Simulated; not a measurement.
# Li: what a guessed cell relaxes into

Aim: relax a trial structure of Li and see where it ends, then test the end with a random kick.

Computed with an electronic-structure code (DFT PBE, scalar-relativistic, plane waves, PAW, unless a step's input says otherwise).

### 1 The system as given

It takes space group P-3m1 (No. 164, trigonal). Conventional cell: a = 3.835 Å, b = 3.835 Å, c = 6.390 Å, α = 90.00°, β = 90.00°, γ = 120.00°. Around Li (site symmetry 3m) lie 4 Li at 2.52 Å. Around Li (site symmetry 3m) lie 6 Li at 2.52 to 2.65 Å.

Structure file:

```
CELL_PARAMETERS angstrom
3.83487 0.00000 0.00000
-1.91744 3.32110 0.00000
0.00000 0.00000 6.38975
ATOMIC_POSITIONS crystal
Li 0.00000 0.00000 0.80256
Li 0.00000 0.00000 0.19744
Li 0.33333 0.66667 0.61461
Li 0.66667 0.33333 0.38539
```

Recipe of the guess: 4-, 6-connected net of one element (P-3m1, No. 164). Lengths come from tabulated atomic sizes and are only a guess.

### 2 The guess as it stands, on a coarse mesh

The input, input.yaml:

```yaml
crystal:
  lattice:
    - [3.83487146, 0.0, 0.0]
    - [-1.91743573, 3.3210961, 0.0]
    - [0.0, 0.0, 6.38974892]
  atoms:
    - { symbol: Li, position: [0.0, 0.0, 0.8025568] }
    - { symbol: Li, position: [0.0, 0.0, 0.1974432] }
    - { symbol: Li, position: [0.33333333, 0.66666667, 0.61460589] }
    - { symbol: Li, position: [0.66666667, 0.33333333, 0.38539411] }
basis:
  ecutwfc: 420
kpoints:
  mp_grid: { grid: [6, 6, 4] }
hamiltonian:
  xc: pbe
scf:
  occupations: { method: gaussian, width: 0.1 }
  lower_state_search: "off"
output:
  forces: true
  stress: true
  eigenvalues: true
```

Run with:

```console
> dft run input.yaml --threads 1 --pin off --max-ram 2560MiB --backend cpu --events-out ev --progress --plain --runs-dir out
```

Log, cut to the lines that bear on the results:

```text
Warning: RAYON_NUM_THREADS=1 ignored (pool sized by the plan → 1); use --threads N
[...]
Pseudopotentials: kind: paw
Pseudopotential: Li, paw, valence charge 3, recommended cutoff 420 eV (normal), Li.paw
Functional definition: PBE
[...]
Crystal: 4 atoms, lattice volume = 81.380 Å³
Basis set: ecut = 420 eV, 1605 PW (Γ), exchange–correlation on 54×54×90 points (8 copies of the dense FFT grid, shifted against one another)
Bands: 10, of which v1, the nominal top of the filled ones, is band 6 counted from 1 (5 counted from 0)
Symmetry: 12 space group operations
Space group: P-3m1 (ITA 164), of the structure as read, at distance tolerance 4.3e-5 Å
k-points: 24 of 144
[...]
SCF converged after 6 iterations
Free energy (F): -817.592420 eV
[...]
E sigma→0 (E₀):  -817.586426 eV
Entropy (-TS):   -0.011989 eV (-2.997 meV/atom)
Fermi energy:    0.966944 eV
[...]
--- Forces (eV/Å), atoms counted from 1 ---
  atom   1  Li     0.00000000     0.00000000     0.15587989
  atom   2  Li     0.00000000    -0.00000000    -0.15587989
  atom   3  Li    -0.00000000     0.00000000    -0.30907545
  atom   4  Li     0.00000000    -0.00000000     0.30907545
[...]
--- Stress (GPa, compression-positive) ---
        0.920027       0.000000      -0.000000
       -0.000000       0.920027       0.000000
       -0.000000       0.000000       2.243743
  P = ⅓ Tr σ = 1.3613 GPa (13.613 kbar)
--- Band table (eV; the first three rows and the last of 24) ---
  k-point 0: bands = ["-46.1476", "-46.1252", "-45.7500", "-45.7102", "-2.5172", "0.0647", "0.5790", "6.8598", "6.8598", "7.1885"]
[...]
```

Run time: 2.1 s. Hardware: 1 thread of Arm Neoverse N1, shared host; peak memory 0.29 GiB.

From the probe: pressure 1.4 GPa, largest force 0.31 eV/Å, gap on this mesh none (metal). The relaxation goes to the converged mesh at once.

### 3 Final relaxation

input.yaml, as its differences from that of step 2:

```diff
@@ -13,3 +13,3 @@
 kpoints:
-  mp_grid: { grid: [6, 6, 4] }
+  mp_grid: { grid: [12, 12, 8] }
 hamiltonian:
@@ -18,3 +18,2 @@
   occupations: { method: gaussian, width: 0.1 }
-  lower_state_search: "off"
 output:
@@ -23 +22,6 @@
   eigenvalues: true
+relax:
+  adjacent_minimum: "off"
+  f_tol: 0.01
+  max_steps: 80
+  cell: { stress_tol: 0.05 }
```

Run with:

```console
> dft run input.yaml --threads 1 --pin off --max-ram 2560MiB --backend cpu --events-out ev --progress --plain --runs-dir out
```

Log:

```text
Warning: RAYON_NUM_THREADS=1 ignored (pool sized by the plan → 1); use --threads N
Engine: dft, aarch64-unknown-linux-gnu
[... 3 set-up lines as earlier in the session ...]
  parameter kappa = 0.804
  parameter beta = 0.06672455060314922
  exchange = pbe_x(kappa = kappa, mu = beta*pi^2/3)
  correlation = pbe_c(beta = beta)
Crystal: 4 atoms, lattice volume = 81.380 Å³
Basis set: ecut = 420 eV, 1605 PW (Γ), exchange–correlation on 54×54×90 points (8 copies of the dense FFT grid, shifted against one another)
Bands: 10, of which v1, the nominal top of the filled ones, is band 6 counted from 1 (5 counted from 0)
[... 2 set-up lines as earlier in the session ...]
k-points: 131 of 1152
Non-local potential: Li, projectors of the file, l = 0: 3, l = 1: 2, l = 2: 1
PAW form: soft (Blöchl's): semilocal exchange-correlation on the pseudo side does not see the compensation charge
PAW one-centre angular grid: Li, 110 points (default); XC on 64 Gauss nodes
Initial density: superposition of atomic densities (neutral atoms: chi_scale 0, normalization atom), corrected by the library's trained network
Initial wavefunctions: pseudopotential atomic-orbital guess
Functional: x = pbe(κ = 0.804, μ = 0.2195149727645171), c = pbe(β = 0.06672455060314922)
SCF iter   1: F=—  HF=-817.628160 eV  |F-HF|=—  |Δ(HF+E_count)|=         —  Δρ=1.28e-3  dr2=2.55e-3  ethr=1.77e-3  ⟨swp⟩=4.1  Hψ=7189  notcnv=0
preconditioner: auto → Kerker (q_TF=auto, 1.983 Å⁻¹)  [metal: Δε(μ)=0.021 eV  Ē_g=3.893 eV  σ=0.100 eV  W_gap=0.12  n_scr=10 (ndim 8)  ℏωp=8.2 eV  f_vac=0.000  D(μ)=1.24/eV (n_scr^D=2)]
SCF iter   2: F=—  HF=-817.627787 eV  |F-HF|=—  |Δ(HF+E_count)|=   3.74e-4  Δρ=8.72e-4  dr2=1.31e-3  ethr=2.13e-5  ⟨swp⟩=1.0  Hψ=2358  notcnv=0
SCF iter   3: F=—  HF=-817.627671 eV  |F-HF|=—  |Δ(HF+E_count)|=   1.15e-4  Δρ=1.48e-4  dr2=3.46e-5  ethr=1.09e-5  ⟨swp⟩=1.1  Hψ=1343  notcnv=0
SCF iter   4: F=—  HF=-817.627661 eV  |F-HF|=—  |Δ(HF+E_count)|=   1.04e-5  Δρ=2.50e-5  dr2=5.98e-7  ethr=2.88e-7  ⟨swp⟩=1.5  Hψ=1432  notcnv=0
SCF iter   5: F=—  HF=-817.627661 eV  |F-HF|=—  |Δ(HF+E_count)|=   1.05e-7  Δρ=9.65e-6  dr2=1.22e-7  ethr=4.98e-9  ⟨swp⟩=2.1  Hψ=1879  notcnv=0
SCF iter   6: F=-817.627661 eV  HF=-817.627661 eV  |F-HF|=4.35e-9  |Δ(HF+E_count)|=   1.65e-8  Δρ=3.35e-6  dr2=1.36e-8  ethr=8.33e-10  ⟨swp⟩=3.1  Hψ=3535  notcnv=0
SCF 1 converged in 6 iterations: F = -817.627661 eV  dr2 = 1.36e-8
relax step   1: F+E_penalty+E_count = -817.62766072 eV  Δ(F+E_penalty+E_count) = +0.000e0 eV  max|allowed force component| = 2.929e-1 eV/Å  Δτ_max = 0.0000 Å  P = +1.327 GPa  Ω = 81.380 Å³  (6 SCF iters, dr2 threshold 1.00e-7 eV, accepted)
Crystal: 4 atoms, lattice volume = 85.456 Å³
Basis set: ecut = 420 eV, 1655 PW (Γ), exchange–correlation on 54×54×90 points (8 copies of the dense FFT grid, shifted against one another)
Initial density: handed on by an earlier stage of this run
Initial wavefunctions: those handed on with the density
iter 1 solved again at ethr=2.91e-5 eV; its pass at ethr=3.10e-3 eV (dr2=3.49e-3 eV) is discarded
SCF iter   1: F=—  HF=-817.728449 eV  |F-HF|=—  |Δ(HF+E_count)|=         —  Δρ=1.19e-3  dr2=3.49e-3  ethr=2.91e-5  ⟨swp⟩=1.0  Hψ=10814  notcnv=0
preconditioner: auto → Kerker (q_TF=auto, 1.967 Å⁻¹)  [metal: Δε(μ)=0.039 eV  Ē_g=3.801 eV  σ=0.100 eV  W_gap=0.21  n_scr=10 (ndim 8)  ℏωp=8.0 eV  f_vac=0.000  D(μ)=1.55/eV (n_scr^D=2)]
SCF iter   2: F=—  HF=-817.728089 eV  |F-HF|=—  |Δ(HF+E_count)|=   3.61e-4  Δρ=7.97e-4  dr2=1.77e-3  ethr=2.91e-5  ⟨swp⟩=1.0  Hψ=1310  notcnv=0
SCF iter   3: F=—  HF=-817.727793 eV  |F-HF|=—  |Δ(HF+E_count)|=   2.95e-4  Δρ=1.62e-4  dr2=6.94e-5  ethr=1.47e-5  ⟨swp⟩=1.1  Hψ=1332  notcnv=0
SCF iter   4: F=—  HF=-817.727784 eV  |F-HF|=—  |Δ(HF+E_count)|=   9.10e-6  Δρ=2.13e-5  dr2=4.04e-7  ethr=5.78e-7  ⟨swp⟩=1.3  Hψ=1360  notcnv=0
SCF iter   5: F=-817.727785 eV  HF=-817.727785 eV  |F-HF|=2.87e-9  |Δ(HF+E_count)|=   3.07e-7  Δρ=5.57e-6  dr2=5.23e-8  ethr=3.33e-9  ⟨swp⟩=4.6  Hψ=5852  notcnv=0
SCF 2 converged in 5 iterations: F = -817.727785 eV  dr2 = 5.23e-8
relax step   2: F+E_penalty+E_count = -817.72778468 eV  Δ(F+E_penalty+E_count) = -1.001e-1 eV  max|allowed force component| = 1.876e-2 eV/Å  Δτ_max = 0.1578 Å  P = +0.823 GPa  Ω = 85.456 Å³  energy of the carried Pulay correction = -2.744e-5 eV  (5 SCF iters, dr2 threshold 4.00e-7 eV, accepted)
Crystal: 4 atoms, lattice volume = 88.869 Å³
Basis set: ecut = 420 eV, 1751 PW (Γ), exchange–correlation on 54×54×90 points (8 copies of the dense FFT grid, shifted against one another)
iter 1 solved again at ethr=9.84e-5 eV; its pass at ethr=3.10e-3 eV (dr2=1.18e-2 eV) is discarded
SCF iter   1: F=—  HF=-817.788908 eV  |F-HF|=—  |Δ(HF+E_count)|=         —  Δρ=1.27e-3  dr2=1.18e-2  ethr=9.84e-5  ⟨swp⟩=1.0  Hψ=10918  notcnv=0
preconditioner: auto → Kerker (q_TF=auto, 1.954 Å⁻¹)  [metal: Δε(μ)=0.004 eV  Ē_g=3.746 eV  σ=0.100 eV  W_gap=0.02  n_scr=10 (ndim 8)  ℏωp=7.9 eV  f_vac=0.000  D(μ)=1.62/eV (n_scr^D=4)]
SCF iter   2: F=—  HF=-817.787405 eV  |F-HF|=—  |Δ(HF+E_count)|=   1.50e-3  Δρ=8.51e-4  dr2=5.29e-3  ethr=9.83e-5  ⟨swp⟩=1.0  Hψ=1310  notcnv=0
SCF iter   3: F=—  HF=-817.786218 eV  |F-HF|=—  |Δ(HF+E_count)|=   1.19e-3  Δρ=6.85e-5  dr2=7.77e-6  ethr=4.41e-5  ⟨swp⟩=1.7  Hψ=1451  notcnv=0
SCF iter   4: F=—  HF=-817.786194 eV  |F-HF|=—  |Δ(HF+E_count)|=   2.45e-5  Δρ=2.52e-5  dr2=1.02e-6  ethr=3.33e-9  ⟨swp⟩=6.4  Hψ=7264  notcnv=0
SCF iter   5: F=-817.786194 eV  HF=-817.786194 eV  |F-HF|=4.73e-8  |Δ(HF+E_count)|=   9.42e-8  Δρ=7.73e-6  dr2=1.50e-7  ethr=3.33e-9  ⟨swp⟩=3.4  Hψ=3596  notcnv=0
SCF 3 converged in 5 iterations: F = -817.786194 eV  dr2 = 1.50e-7
relax step   3: F+E_penalty+E_count = -817.78619373 eV  Δ(F+E_penalty+E_count) = -5.841e-2 eV  max|allowed force component| = 1.015e-1 eV/Å  Δτ_max = 0.0349 Å  P = +0.308 GPa  Ω = 88.869 Å³  energy of the carried Pulay correction = -4.941e-5 eV  (5 SCF iters, dr2 threshold 4.00e-7 eV, accepted)
[... from here on, the SCF cycles and remarks between the steps are left out ...]
relax step   4: F+E_penalty+E_count = -817.85663939 eV  Δ(F+E_penalty+E_count) = -7.045e-2 eV  max|allowed force component| = 9.660e-2 eV/Å  Δτ_max = 0.0243 Å  P = -0.056 GPa  Ω = 90.682 Å³  energy of the carried Pulay correction = -6.073e-5 eV  (5 SCF iters, dr2 threshold 4.00e-7 eV, accepted)
relax step   5: F+E_penalty+E_count = -817.93939078 eV  Δ(F+E_penalty+E_count) = -8.275e-2 eV  max|allowed force component| = 1.187e-1 eV/Å  Δτ_max = 0.0397 Å  P = -0.331 GPa  Ω = 91.428 Å³  energy of the carried Pulay correction = -6.532e-5 eV  (5 SCF iters, dr2 threshold 4.00e-7 eV, accepted)
relax step   6: F+E_penalty+E_count = -818.04015393 eV  Δ(F+E_penalty+E_count) = -1.008e-1 eV  max|allowed force component| = 1.410e-1 eV/Å  Δτ_max = 0.0441 Å  P = -0.537 GPa  Ω = 91.193 Å³  energy of the carried Pulay correction = -6.388e-5 eV  (6 SCF iters, dr2 threshold 4.00e-7 eV, accepted)
relax step   7: F+E_penalty+E_count = -818.15193609 eV  Δ(F+E_penalty+E_count) = -1.118e-1 eV  max|allowed force component| = 1.328e-1 eV/Å  Δτ_max = 0.0471 Å  P = -0.677 GPa  Ω = 90.100 Å³  energy of the carried Pulay correction = -5.713e-5 eV  (6 SCF iters, dr2 threshold 4.00e-7 eV, accepted)
relax step   8: F+E_penalty+E_count = -818.26794809 eV  Δ(F+E_penalty+E_count) = -1.160e-1 eV  max|allowed force component| = 1.333e-1 eV/Å  Δτ_max = 0.0457 Å  P = -0.742 GPa  Ω = 88.266 Å³  energy of the carried Pulay correction = -4.560e-5 eV  (7 SCF iters, dr2 threshold 4.00e-7 eV, accepted)
relax step   9: F+E_penalty+E_count = -818.42263832 eV  Δ(F+E_penalty+E_count) = -1.547e-1 eV  max|allowed force component| = 8.438e-2 eV/Å  Δτ_max = 0.0757 Å  P = -0.315 GPa  Ω = 82.723 Å³  energy of the carried Pulay correction = -9.194e-6 eV  (7 SCF iters, dr2 threshold 4.00e-7 eV, accepted)
relax step  10: F+E_penalty+E_count = -818.52630673 eV  Δ(F+E_penalty+E_count) = -1.037e-1 eV  max|allowed force component| = 1.166e-1 eV/Å  Δτ_max = 0.0688 Å  P = +0.196 GPa  Ω = 77.745 Å³  energy of the carried Pulay correction = +2.566e-5 eV  (7 SCF iters, dr2 threshold 4.00e-7 eV, accepted)
relax step  11: F+E_penalty+E_count = -818.56255891 eV  Δ(F+E_penalty+E_count) = -3.625e-2 eV  max|allowed force component| = 4.073e-2 eV/Å  Δτ_max = 0.0217 Å  P = +0.015 GPa  Ω = 77.265 Å³  energy of the carried Pulay correction = +2.913e-5 eV  (7 SCF iters, dr2 threshold 4.00e-7 eV, accepted)
relax step  12: F+E_penalty+E_count = -818.56568623 eV  Δ(F+E_penalty+E_count) = -3.127e-3 eV  max|allowed force component| = 3.793e-3 eV/Å  Δτ_max = 0.0123 Å  P = -0.025 GPa  Ω = 76.969 Å³  energy of the carried Pulay correction = +3.129e-5 eV  (6 SCF iters, dr2 threshold 4.00e-7 eV, accepted)
relax step  13: F+E_penalty+E_count = -818.56576823 eV  Δ(F+E_penalty+E_count) = -8.199e-5 eV  max|allowed force component| = 4.897e-4 eV/Å  Δτ_max = 0.0020 Å  P = -0.010 GPa  Ω = 76.811 Å³  energy of the carried Pulay correction = +3.244e-5 eV  (6 SCF iters, dr2 threshold 9.32e-9 eV, accepted)
relax step  14: F+E_penalty+E_count = -818.64789751 eV  Δ(F+E_penalty+E_count) = -8.213e-2 eV  max|allowed force component| = 6.784e-3 eV/Å  Δτ_max = 0.0000 Å  P = +0.836 GPa  Ω = 76.811 Å³  stress off target by 2.39e0 GPa  SCF on the basis re-selected at this cell (its energy is not comparable with the rows above)  (8 SCF iters)
relax step  15: F+E_penalty+E_count = -818.67524482 eV  Δ(F+E_penalty+E_count) = -2.735e-2 eV  max|allowed force component| = 1.422e-2 eV/Å  Δτ_max = 0.0039 Å  P = +0.382 GPa  Ω = 79.055 Å³  energy of the carried Pulay correction = -1.826e-5 eV  (5 SCF iters, dr2 threshold 4.00e-7 eV, accepted)
relax step  16: F+E_penalty+E_count = -818.68446569 eV  Δ(F+E_penalty+E_count) = -9.221e-3 eV  max|allowed force component| = 7.079e-3 eV/Å  Δτ_max = 0.0068 Å  P = +0.010 GPa  Ω = 81.107 Å³  energy of the carried Pulay correction = -3.450e-5 eV  (6 SCF iters, dr2 threshold 4.00e-7 eV, accepted)
relax step  17: F+E_penalty+E_count = -818.68463904 eV  Δ(F+E_penalty+E_count) = -1.734e-4 eV  max|allowed force component| = 2.285e-3 eV/Å  Δτ_max = 0.0045 Å  P = +0.012 GPa  Ω = 81.064 Å³  energy of the carried Pulay correction = -3.417e-5 eV  (6 SCF iters, dr2 threshold 2.65e-8 eV, accepted)
relax step  18: F+E_penalty+E_count = -818.68460021 eV  Δ(F+E_penalty+E_count) = +3.884e-5 eV  max|allowed force component| = 6.743e-3 eV/Å  Δτ_max = 0.0030 Å  P = +0.015 GPa  Ω = 81.081 Å³  energy of the carried Pulay correction = -3.431e-5 eV  (7 SCF iters, accepted)
Basis set: ecut = 420 eV, 1547 PW (Γ), exchange–correlation on 48×48×144 points (8 copies of the dense FFT grid, shifted against one another)
iter 1 solved again at ethr=7.34e-9 eV; its pass at ethr=3.10e-3 eV (dr2=8.81e-7 eV) is discarded
SCF iter   1: F=—  HF=-818.684447 eV  |F-HF|=—  |Δ(HF+E_count)|=         —  Δρ=1.98e-4  dr2=8.29e-7  ethr=7.34e-9  ⟨swp⟩=2.0  Hψ=10723  notcnv=0
preconditioner: auto → none  [metal: Δε(μ)=0.006 eV  Ē_g=4.040 eV  σ=0.100 eV  W_gap=0.03  n_scr=6 (ndim 8)  ℏωp=8.2 eV  f_vac=0.000  D(μ)=2.28/eV (n_scr^D=6)]
SCF iter   2: F=—  HF=-818.684586 eV  |F-HF|=—  |Δ(HF+E_count)|=   1.39e-4  Δρ=9.98e-5  dr2=2.88e-6  ethr=6.91e-9  ⟨swp⟩=2.0  Hψ=2125  notcnv=0
SCF iter   3: F=—  HF=-818.684607 eV  |F-HF|=—  |Δ(HF+E_count)|=   2.06e-5  Δρ=7.68e-5  dr2=1.26e-5  ethr=6.91e-9  ⟨swp⟩=2.0  Hψ=1568  notcnv=0  recentre
SCF iter   4: F=—  HF=-818.684628 eV  |F-HF|=—  |Δ(HF+E_count)|=   2.09e-5  Δρ=1.23e-5  dr2=1.25e-8  ethr=6.91e-9  ⟨swp⟩=2.1  Hψ=1723  notcnv=0
SCF iter   5: F=—  HF=-818.684628 eV  |F-HF|=—  |Δ(HF+E_count)|=   6.47e-7  Δρ=2.10e-6  dr2=1.53e-9  ethr=1.04e-10  ⟨swp⟩=2.2  Hψ=2124  notcnv=0
SCF iter   6: F=-818.684628 eV  HF=-818.684628 eV  |F-HF|=2.73e-12  |Δ(HF+E_count)|=   8.23e-9  Δρ=8.86e-8  dr2=1.67e-11  ethr=1.00e-12  ⟨swp⟩=2.1  Hψ=4781  notcnv=0
SCF 19 converged in 6 iterations: F = -818.684628 eV  dr2 = 1.67e-11
relax step  19: F+E_penalty+E_count = -818.68462816 eV  Δ(F+E_penalty+E_count) = -2.796e-5 eV  max|allowed force component| = 6.735e-3 eV/Å  Δτ_max = 0.0000 Å  P = +0.015 GPa  Ω = 81.081 Å³  stress off target by 3.41e-2 GPa  SCF on the basis re-selected at this cell (its energy is not comparable with the rows above)  (6 SCF iters)
basis re-selected at this cell: Δ(F+E_penalty+E_count) = -2.796e-5 eV, ΔP = +0.000 GPa vs the last step (what re-selecting the basis moved, of the pressure what is left beyond the Pulay correction that the steps carried, after the strain that the cell walked since its last selection, with what the two solves' SCF thresholds leave and, on support functions, any second-order correction that the steps lacked; it is no measure of the basis error at this ecutwfc). The dense FFT grid was sized anew with the basis: this SCF ran on 24×24×72 points, the steps before it on 24×24×64, so part of this shift can come from that change (see relax.cell in the input reference). This SCF's stress stands 3.41e-2 GPa from its target on what of the cell is left free (relax.cell.stress_tol is 5.00e-2 GPa) and its largest allowed force component is 6.74e-3 eV/Å (relax.f_tol is 1.00e-2 eV/Å): within both
SCF converged after 6 iterations
Free energy (F): -818.684628 eV
Harris-Foulkes:  -818.684628 eV  (|F-HF|=2.73e-12)
Internal energy: -818.673235 eV  (E = F + TS)
E sigma→0 (E₀):  -818.678932 eV
Entropy (-TS):   -0.011393 eV (-2.848 meV/atom)
Fermi energy:    0.973856 eV
--- Per-component energies (eV) ---
  E_band       = -365.542977
  E_kinetic    = 84.854834
  E_local      = -530.989646  (includes V_loc(G=0)·N_el)
  E_nonlocal   = -132.973258
  E_hartree    = 157.987635
  E_xc         = -40.284731
  E_vxc        = -51.857728  (∫ρ·V_xc dr)
  E_paw        = -84.049101  (= ΣΔE_a)
  E_vpaw       = -50.552491  (= ΣTr[D̂ρ^β])
  E_aug_tail   = 0.000050  (compensation charges beyond the density's cutoff)
  E_ewald      = -273.219017
  E_smearing   = -0.011393  (= −TS)
  E_closure    = 0.000000  (closes the sum)
  Σ components = -818.684628   (vs F -818.684628, Δ=0.00e0)
--- Forces (eV/Å), atoms counted from 1 ---
  atom   1  Li    -0.00000000    -0.00000000     0.00673517
  atom   2  Li    -0.00000000     0.00000000    -0.00673517
  atom   3  Li     0.00000000     0.00000000     0.00153861
  atom   4  Li    -0.00000000    -0.00000000    -0.00153861
  max |Σ_I F_I| component: 3.47e-18 eV/Å
--- Stress (GPa, compression-positive) ---
        0.034127       0.000000       0.000000
        0.000000       0.034127      -0.000000
        0.000000      -0.000000      -0.023941
  P = ⅓ Tr σ = 0.0148 GPa (0.148 kbar)
--- Band table (eV; the first three rows and the last of 131) ---
  k-point 0: bands = ["-45.5986", "-45.5890", "-45.4465", "-45.4372", "-2.5491", "-1.5186", "-1.4473", "0.8036", "3.6289", "8.2582"]
  k-point 1: bands = ["-45.5986", "-45.5890", "-45.4465", "-45.4372", "-2.5326", "-1.7319", "-1.2034", "0.7051", "3.7658", "7.5418"]
  k-point 2: bands = ["-45.5986", "-45.5890", "-45.4465", "-45.4372", "-2.4834", "-1.9449", "-0.8992", "0.4542", "4.1309", "6.7465"]
  k-point 130: bands = ["-45.5829", "-45.5739", "-45.4266", "-45.4266", "2.7151", "2.7151", "2.8133", "3.5466", "3.5466", "4.3760"]
--- Relaxed structure (17 steps of the walk, 17 accepted, 2 SCFs on fresh bases) ---
  F+E_penalty+E_count = -818.68462816 eV   max|allowed force component| = 6.735e-3 eV/Å   (the final SCF, on the basis selected at the relaxed cell)
  cell:  # Å, volume = 81.0810 Å³
    - [3.023354210424939, -2.687863789132589e-33, 1.110823885322003e-16]
    - [-1.5116771052124696, 2.6183015508666405, -5.554119426610012e-17]
    - [1.8508796971438836e-16, 3.0480368512421215e-32, 10.24260351072128]
  atoms:
    - { symbol: Li, position: [7.779650255924426e-18, 6.5360455542992754e-34, 0.8656391872887367] }
    - { symbol: Li, position: [-7.779650255924434e-18, -6.608534044735125e-34, 0.13436081271126363] }
    - { symbol: Li, position: [0.33333333333333326, 0.6666666666666665, 0.6222107548332151] }
    - { symbol: Li, position: [0.6666666666666665, 0.33333333333333326, 0.3777892451667849] }
```

Run time: 4.3 min. Hardware: 1 thread of Arm Neoverse N1, shared host; peak memory 0.39 GiB.

Step by step:

| step | energy from step 1 (eV/cell) | largest force component (eV/Å) | pressure (GPa) | volume (Å³) |
| --- | --- | --- | --- | --- |
| 1 | 0.0000 | 0.2929 | 1.33 | 81.38 |
| 2 | -0.1001 | 0.0188 | 0.82 | 85.46 |
| 3 | -0.1585 | 0.1015 | 0.31 | 88.87 |
| 4 | -0.2290 | 0.0966 | -0.06 | 90.68 |
| 5 | -0.3117 | 0.1187 | -0.33 | 91.43 |
| 6 | -0.4125 | 0.1410 | -0.54 | 91.19 |
| 7 | -0.5243 | 0.1328 | -0.68 | 90.10 |
| 8 | -0.6403 | 0.1333 | -0.74 | 88.27 |
| 9 | -0.7950 | 0.0844 | -0.31 | 82.72 |
| 10 | -0.8986 | 0.1166 | 0.20 | 77.74 |
| 11 | -0.9349 | 0.0407 | 0.02 | 77.26 |
| 12 | -0.9380 | 0.0038 | -0.02 | 76.97 |
| 13 | -0.9381 | 0.0005 | -0.01 | 76.81 |
| 14 | -1.0202 | 0.0068 | 0.84 | 76.81 |
| 15 | -1.0476 | 0.0142 | 0.38 | 79.06 |
| 16 | -1.0568 | 0.0071 | 0.01 | 81.11 |
| 17 | -1.0570 | 0.0023 | 0.01 | 81.06 |
| 18 | -1.0569 | 0.0067 | 0.01 | 81.08 |
| 19 | -1.0570 | 0.0067 | 0.01 | 81.08 |

Step 1 is the start. Steps 14, 19 each repeat the geometry before them on a plane-wave basis chosen anew, so the energy can jump there without any move.

|  | before | after | change |
| --- | --- | --- | --- |
| a (Å) | 3.835 | 3.023 | -21.2 % |
| b (Å) | 3.835 | 3.023 | -21.2 % |
| c (Å) | 6.390 | 10.243 | +60.3 % |
| volume (Å³/atom) | 20.34 | 20.27 | -0.4 % |
| shortest distance (Å) | 2.519 | 2.752 | +9.3 % |
| space group (0.01 Å) | P-3m1 | P-3m1 | same |

Forces and stress were held to the start's 12 operations: a distortion of lower symmetry was not tested.

(Continued in part 2 of 4.)
